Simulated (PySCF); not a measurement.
# One shape, several levels: CSeO (carbonyl selenide)

Wanted: a comparison of 6 runs (HF/3-21G, B3LYP/6-31G*, BHLYP/def2-TZVP, M06-L/def2-TZVP, PBE0/def2-TZVP, wB97X/def2-TZVP) of CSeO (carbonyl selenide). The job is set up through a Python script.

Program for the calculation: PySCF 2.14.0.

2 further runs of the same task are left out: 2 set aside as unsound or not needed.

### 1 The molecule

The species is CSeO (3 atoms), meant as a singlet with charge 0. SMILES: `O=C=[Se]`. The coordinates come from a PBE0-D4/def2-TZVP relaxation.

Bond lengths: O1–C2 1.149 Å, C2–Se3 1.707 Å. Angles: O1–C2–Se3 180.0°.

### 2 The energy at HF/3-21G (run 1)

The input, calc.py:

```python
# O=C=[Se]
from pyscf import gto

molecule = gto.M(
    atom='''
O     -0.819960     0.994920    -0.346520
C     -0.114120     0.138480    -0.048230
Se     0.934090    -1.133390     0.394750
''',
    charge=0,
    basis='3-21g',
    max_memory=1860,
    verbose=4,
)

hf = molecule.RHF()
hf.conv_tol = 1e-10
hf.kernel()
if not hf.converged:
    hf = hf.newton().run(hf.mo_coeff, hf.mo_occ)

energy = hf.e_tot
print('Final energy', energy)
```

Command:

```console
$ OMP_NUM_THREADS=1 python calc.py
```

Output:

```text
PySCF version 2.14.0

[... 57 lines left out ...]
converged SCF energy = -2500.58306794449
Final energy -2500.58306794449
```

Run time: 0.93 s. Hardware: 1 thread of Arm Neoverse V1, shared host; peak memory 0.12 GiB.

### 3 A single-point energy at B3LYP/6-31G(d) (spherical functions) (run 2)

The input, job.py:

```python
# O=C=[Se]
from pyscf import gto, dft

system = gto.M(
    atom=[
    ('O', (-0.819960, 0.994920, -0.346520)),
    ('C', (-0.114120, 0.138480, -0.048230)),
    ('Se', (0.934090, -1.133390, 0.394750)),
],
    basis='6-31g*',
    verbose=3,
    max_memory=1860,
    spin=0,
)

mf = dft.RKS(system, xc='b3lyp')
mf.conv_tol = 1e-10
mf.grids.level = 5
mf.kernel()
if not mf.converged:
    mf = mf.newton().run(mf.mo_coeff, mf.mo_occ)

e_final = mf.e_tot
print('Final energy', e_final)
```

Command:

```console
$ OMP_NUM_THREADS=1 python job.py
```

Output:

```text
converged SCF energy = -2514.6244263202
Final energy -2514.6244263202034
```

Run time: 6.9 s. Hardware: 1 thread of Arm Neoverse V1, shared host; peak memory 0.32 GiB.

Runs 3 to 5 aren't shown in full; the table further down has their settings and results.

### 4 A single-point energy at wB97X/def2-TZVP (run 6)

The input, run.py:

```python
# O=C=[Se]
from pyscf import gto, dft

mol = gto.M(
    atom='O -0.819960 0.994920 -0.346520; C -0.114120 0.138480 -0.048230; Se 0.934090 -1.133390 0.394750',
    basis='def2-tzvp',
    verbose=3,
    charge=0,
    max_memory=1860,
)

mf = dft.RKS(mol, xc='wb97x')
mf.conv_tol = 1e-10
mf.grids.level = 5
mf.kernel()
if not mf.converged:
    mf = mf.newton().run(mf.mo_coeff, mf.mo_occ)

e_final = mf.e_tot
print('Final energy', e_final)
```

Command:

```console
$ OMP_NUM_THREADS=1 python run.py
```

Output:

```text
converged SCF energy = -2514.94070286721
Final energy -2514.940702867214
```

Wall time 27 s (1 thread of Arm Neoverse V1, shared host); peak memory 0.57 GiB.

### 5 The series

| run | level | integration grid | energy (Eh) | dipole moment (D) | HOMO energy (eV) | LUMO energy (eV) | wall time |
| --- | --- | --- | --- | --- | --- | --- | --- |
| 1 | HF/3-21G | – | -2500.583068 | 0.20 | -10.21 | 3.17 | 0.93 s |
| 2 | B3LYP/6-31G* (spherical functions) | 5 | -2514.624426 | 0.49 | -7.69 | -1.01 | 6.9 s |
| 3 | BHLYP/def2-TZVP | 5 | -2514.864809 | 0.74 | -9.03 | 0.04 | 15 s |
| 4 | M06-L/def2-TZVP | 5 | -2514.856514 | 0.79 | -6.95 | -1.58 | 29 s |
| 5 | PBE0/def2-TZVP | 5 | -2514.533207 | 0.72 | -8.07 | -1.01 | 14 s |
| 6 | wB97X/def2-TZVP | 5 | -2514.940703 | 0.61 | -10.24 | 1.17 | 27 s |

### 6 Results

| quantity | value |
| --- | --- |
| run 6: total energy | -2514.94070 Eh |
| run 6: dipole moment | 0.61 D |
| run 6: HOMO energy | -10.24 eV |
| run 6: LUMO energy | 1.17 eV |
| run 6: HOMO–LUMO gap | 11.40 eV |

In words: The dipole moment (its size) runs from 0.20 D (HF/3-21G) to 0.79 D (M06-L/def2-TZVP). The two ends differ in method and basis. The HOMO–LUMO gap runs from 5.38 eV (M06-L/def2-TZVP) to 13.38 eV (HF/3-21G). Totals of different functionals can't be ranked against each other. All runs together took 92 s, the longest 29 s.
